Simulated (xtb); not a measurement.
# CH6NPSi (SMILES C=NP[SiH3]): GFN-FF

Aim: the solvation energy at fixed shape (ALPB, acetone) of CH6NPSi at GFN-FF, from 2 runs. 

Program for the calculation: xtb 6.7.1.

4 further runs of the same task are left out: 2 that didn't finish, 2 set aside as unsound or not needed.

### Step 1. Starting point

The species is CH6NPSi (10 atoms), meant as a singlet with charge 0. SMILES: `C=NP[SiH3]`. The shape was relaxed beforehand at GFN2-xTB. This is one conformer, not always the lowest.

Bond lengths: C1–N2 1.261 Å, N2–P3 1.678 Å, P3–Si4 2.246 Å, C1–H5 1.090 Å, C1–H6 1.083 Å, P3–H7 1.395 Å, Si4–H8 1.467 Å, Si4–H9 1.465 Å, Si4–H10 1.460 Å. Some angles: C1–N2–P3 127.3°, N2–P3–Si4 101.5°, N2–C1–H5 126.2°, N2–C1–H6 117.3°, N2–P3–H7 93.6°, Si4–P3–H7 96.7°, P3–Si4–H8 106.4°, P3–Si4–H9 113.7°, P3–Si4–H10 105.5°, H5–C1–H6 116.5°.

### Step 2. Energy and gradient at GFN-FF

Input file struc.tmol:

```
$coord
     -1.095115186482      3.428756875043      1.067751952197  c
      0.542710445731      2.682088288681     -0.493955511716  n
      2.597523044604      0.293795720596     -0.131638321841  p
      0.020616912020     -3.072505706029     -0.317757447856  si
     -1.537197716077      2.553492425901      2.878657600165  h
     -2.183370667131      5.087804131636      0.566180844199  h
      3.292980052989      0.287635213429     -2.675171891065  h
     -1.397395777377     -3.104101926833      2.063410852740  h
     -1.766723851174     -2.987562516727     -2.429809851044  h
      1.683216853727     -5.265778538053     -0.522565965243  h
$end
```

Command:

```console
xtb struc.tmol --grad --gfnff > struc.out 2> xtb.err
```

Output:

```text
* xtb version 6.7.1
   ID    Z sym.   atoms
    1    6 c      1
    2    7 n      2
    3   15 p      3
    4   14 si     4
    5    1 h      5-10

           -------------------------------------------------
          |                Calculation Setup                |
           -------------------------------------------------

          program call               : xtb struc.tmol --grad --gfnff
          coordinate file            : struc.tmol
          omp threads                :                     1

          ==================== Thresholds ====================
          CN  :   150.00000
          rep :   500.00000
          disp:  2500.00000
          HB1 :   250.00000
          HB2 :   450.00000

          Pauling EN used:
          Z : 1  EN :  2.20
          Z : 6  EN :  2.55
          Z : 7  EN :  3.04
          Z :14  EN :  1.90
          Z :15  EN :  2.19
          electric field strengths (au): 0.000

           -------------------------------------------------
          |           Force Field Initialization            |
           -------------------------------------------------

          distances ...
          ----------------------------------------
          generating topology and atomic info file ...
          pair mat ...
          computing topology distances matrix with Floyd-Warshall algo ...
          making topology EEQ charges ...
          #fragments for EEQ constrain: 1
          ----------------------------------------
          generating topology and atomic info file ...
          pair mat ...
          computing topology distances matrix with Floyd-Warshall algo ...
          making topology EEQ charges ...
          #fragments for EEQ constrain: 1
          rings ...
          # BATM   34
          # H in HB   6

  atom   neighbors  erfCN metchar sp-hybrid imet pi  qest     coordinates
    1  c       3    2.96   0.00         2    0    1   0.006   -1.095115    3.428757    1.067752
    2  n       2    1.93   0.00         2    0    1  -0.253    0.542710    2.682088   -0.493956
    3  p       3    2.96   0.02         3    0    0   0.087    2.597523    0.293796   -0.131638
    4  si      4    3.45   0.04         3    0    0   0.033    0.020617   -3.072506   -0.317757
    5  h       1    0.97   0.00         0    0    0   0.042   -1.537198    2.553492    2.878658
    6  h       1    0.97   0.00         0    0    0   0.042   -2.183371    5.087804    0.566181
    7  h       1    0.98   0.00         0    0    0   0.014    3.292980    0.287635   -2.675172
    8  h       1    0.96   0.01         0    0    0   0.010   -1.397396   -3.104102    2.063411
    9  h       1    0.96   0.01         0    0    0   0.010   -1.766724   -2.987563   -2.429810
   10  h       1    0.96   0.01         0    0    0   0.010    1.683217   -5.265779   -0.522566

          #atoms :   10
          #bonds :   9
          #angl  :   13
          #tors  :   11
          #nmol  :   1
          #optfrag :   1
           -------------------------------------------------
          |                   G F N - F F                   |
          |          A general generic force-field          |
          |                  Version 1.0.3                  |
           -------------------------------------------------
          Number of HB bonds (bound hydrogen)     25
          Number of HB bonds (unbound hydrogen)   11
          Number of XB bonds                      0

 E+G (total)                   0 d,  0 h,  0 min,  0.000 sec
 distance/D3 list               ...        0 min,  0.000 sec (  1.140%)
 non bonded repulsion           ...        0 min,  0.000 sec (  6.729%)
 dCN                            ...        0 min,  0.000 sec (  3.755%)
 EEQ energy and q               ...        0 min,  0.000 sec ( 15.056%)
 D3                             ...        0 min,  0.000 sec (  8.645%)
 EEQ gradient                   ...        0 min,  0.000 sec (  2.591%)
 bonds                          ...        0 min,  0.000 sec (  7.670%)
 bend and torsion               ...        0 min,  0.000 sec ( 12.519%)
 bonded ATM                     ...        0 min,  0.000 sec (  3.243%)
 HB/XB (incl list setup)        ...        0 min,  0.000 sec ( 30.316%)

         :::::::::::::::::::::::::::::::::::::::::::::::::::::
         ::                     SUMMARY                     ::
         :::::::::::::::::::::::::::::::::::::::::::::::::::::
         :: total energy              -1.235648323469 Eh    ::
         :: gradient norm              0.021260612801 Eh/a0 ::
         ::.................................................::
         :: bond energy               -1.282669595506 Eh    ::
         :: angle energy               0.020842331924 Eh    ::
         :: torsion energy             0.000145619344 Eh    ::
         :: repulsion energy           0.051274076765 Eh    ::
         :: electrostat energy        -0.019818425297 Eh    ::
         :: dispersion energy         -0.005120025442 Eh    ::
         :: HB energy                 -0.000000119611 Eh    ::
         :: XB energy                  0.000000000000 Eh    ::
         :: bonded atm energy         -0.000302185645 Eh    ::
         :: external energy            0.000000000000 Eh    ::
         :: add. restraining           0.000000000000 Eh    ::
         :: total charge               0.000000000000 e     ::
         :::::::::::::::::::::::::::::::::::::::::::::::::::::

           -------------------------------------------------
          |                Property Printout                |
           -------------------------------------------------

molecular dipole:
                 x           y           z       tot (Debye)
 q only:       -0.029      -0.546       0.234       1.513

           -------------------------------------------------
          | TOTAL ENERGY               -1.235648323469 Eh   |
          | GRADIENT NORM               0.021260612801 Eh/α |
           -------------------------------------------------
########################################################################
[WARNING] Runtime exception occurred
-1- gfnff_setup: Could not read topology file.
########################################################################

------------------------------------------------------------------------
------------------------------------------------------------------------
 total:
 * wall-time:     0 d,  0 h,  0 min,  0.003 sec
 *  cpu-time:     0 d,  0 h,  0 min,  0.003 sec
 * ratio c/w:     1.000 speedup
 SCF:
 * wall-time:     0 d,  0 h,  0 min,  0.000 sec
 *  cpu-time:     0 d,  0 h,  0 min,  0.000 sec
 * ratio c/w:     1.001 speedup
```

Standard error:

```text
normal termination of xtb
```

Wall time 0.014 s (1 thread of Arm Neoverse V1, shared host).

### Step 3. Energy and forces at GFN-FF (ALPB acetone)

Input file detailed.inp:

```
$chrg 0
$spin 0
$end
```

Input file geo.gen:

```
10 C
 C N P Si H
   1  1     -0.57951000      1.81442000      0.56503000
   2  2      0.28719000      1.41930000     -0.26139000
   3  3      1.37455000      0.15547000     -0.06966000
   4  4      0.01091000     -1.62590000     -0.16815000
   5  5     -0.81345000      1.35125000      1.52332000
   6  5     -1.15539000      2.69235000      0.29961000
   7  5      1.74257000      0.15221000     -1.41564000
   8  5     -0.73947000     -1.64262000      1.09191000
   9  5     -0.93491000     -1.58095000     -1.28580000
  10  5      0.89072000     -2.78653000     -0.27653000
```

Command:

```console
xtb geo.gen --alpb acetone --grad --gff --input detailed.inp > out.txt
```

Output:

```text
* xtb version 6.7.1
[...]
      * Solvation model:               ALPB
        Solvent                        acetone
[...]
        Solvent mass                       5.8080E+01 g/mol
[...]
         ::                     SUMMARY                     ::
         :::::::::::::::::::::::::::::::::::::::::::::::::::::
         :: total energy              -1.243389926645 Eh    ::
         :: total w/o Gsolv           -1.235510934091 Eh    ::
         :: w/o Gsasa/hb/shift        -1.236743552772 Eh    ::
         :: gradient norm              0.021288937944 Eh/a0 ::
         ::.................................................::
         :: bond energy               -1.282669595508 Eh    ::
         :: angle energy               0.020842331924 Eh    ::
         :: torsion energy             0.000145619344 Eh    ::
         :: repulsion energy           0.051274076766 Eh    ::
         :: electrostat energy        -0.019681035918 Eh    ::
         :: dispersion energy         -0.005120025442 Eh    ::
         :: HB energy                 -0.000000119611 Eh    ::
         :: XB energy                  0.000000000000 Eh    ::
         :: bonded atm energy         -0.000302185645 Eh    ::
         :: external energy            0.000000000000 Eh    ::
[...]
molecular dipole:
                 x           y           z       tot (Debye)
 q only:       -0.046      -0.659       0.251       1.795
           -------------------------------------------------
          | TOTAL ENERGY               -1.243389926645 Eh   |
          | GRADIENT NORM               0.021288937944 Eh/α |
           -------------------------------------------------
########################################################################
[WARNING] Runtime exception occurred
-1- gfnff_setup: Could not read topology file.
########################################################################
[...]
```

Standard error:

```text
normal termination of xtb
```

Run time: 0.014 s. Hardware: 1 thread of Arm Neoverse V1, shared host.

### Step 4. Results

At GFN-FF:

| quantity | value |
| --- | --- |
| gas phase: steric energy (arbitrary zero) | -1.23565 Eh |
| gas phase: dipole moment (from atomic charges) | 1.51 D |
| gas phase: dispersion energy | -13.44 kJ/mol |
| gas phase: largest force on an atom | 0.585 eV/Å |
| ALPB, acetone: steric energy (arbitrary zero) | -1.24339 Eh |
| ALPB, acetone: dipole moment (from atomic charges) | 1.79 D |
| ALPB, acetone: dispersion energy | -13.44 kJ/mol |
| ALPB, acetone: solvent term in the energy | -20.7 kJ/mol |
| ALPB, acetone: largest force on an atom | 0.577 eV/Å |
| energy change from gas to solvent at fixed shape | -0.211 eV |

**Reading.** The solvent model (ALPB, acetone) lowers the energy by 0.21 eV (−20.3 kJ/mol) at the same shape. The largest force (ALPB, acetone) is 0.58 eV/Å: the shape isn't a stationary point for this species at this level. The largest force (gas phase) is 0.59 eV/Å: the shape isn't a stationary point for this species at this level.
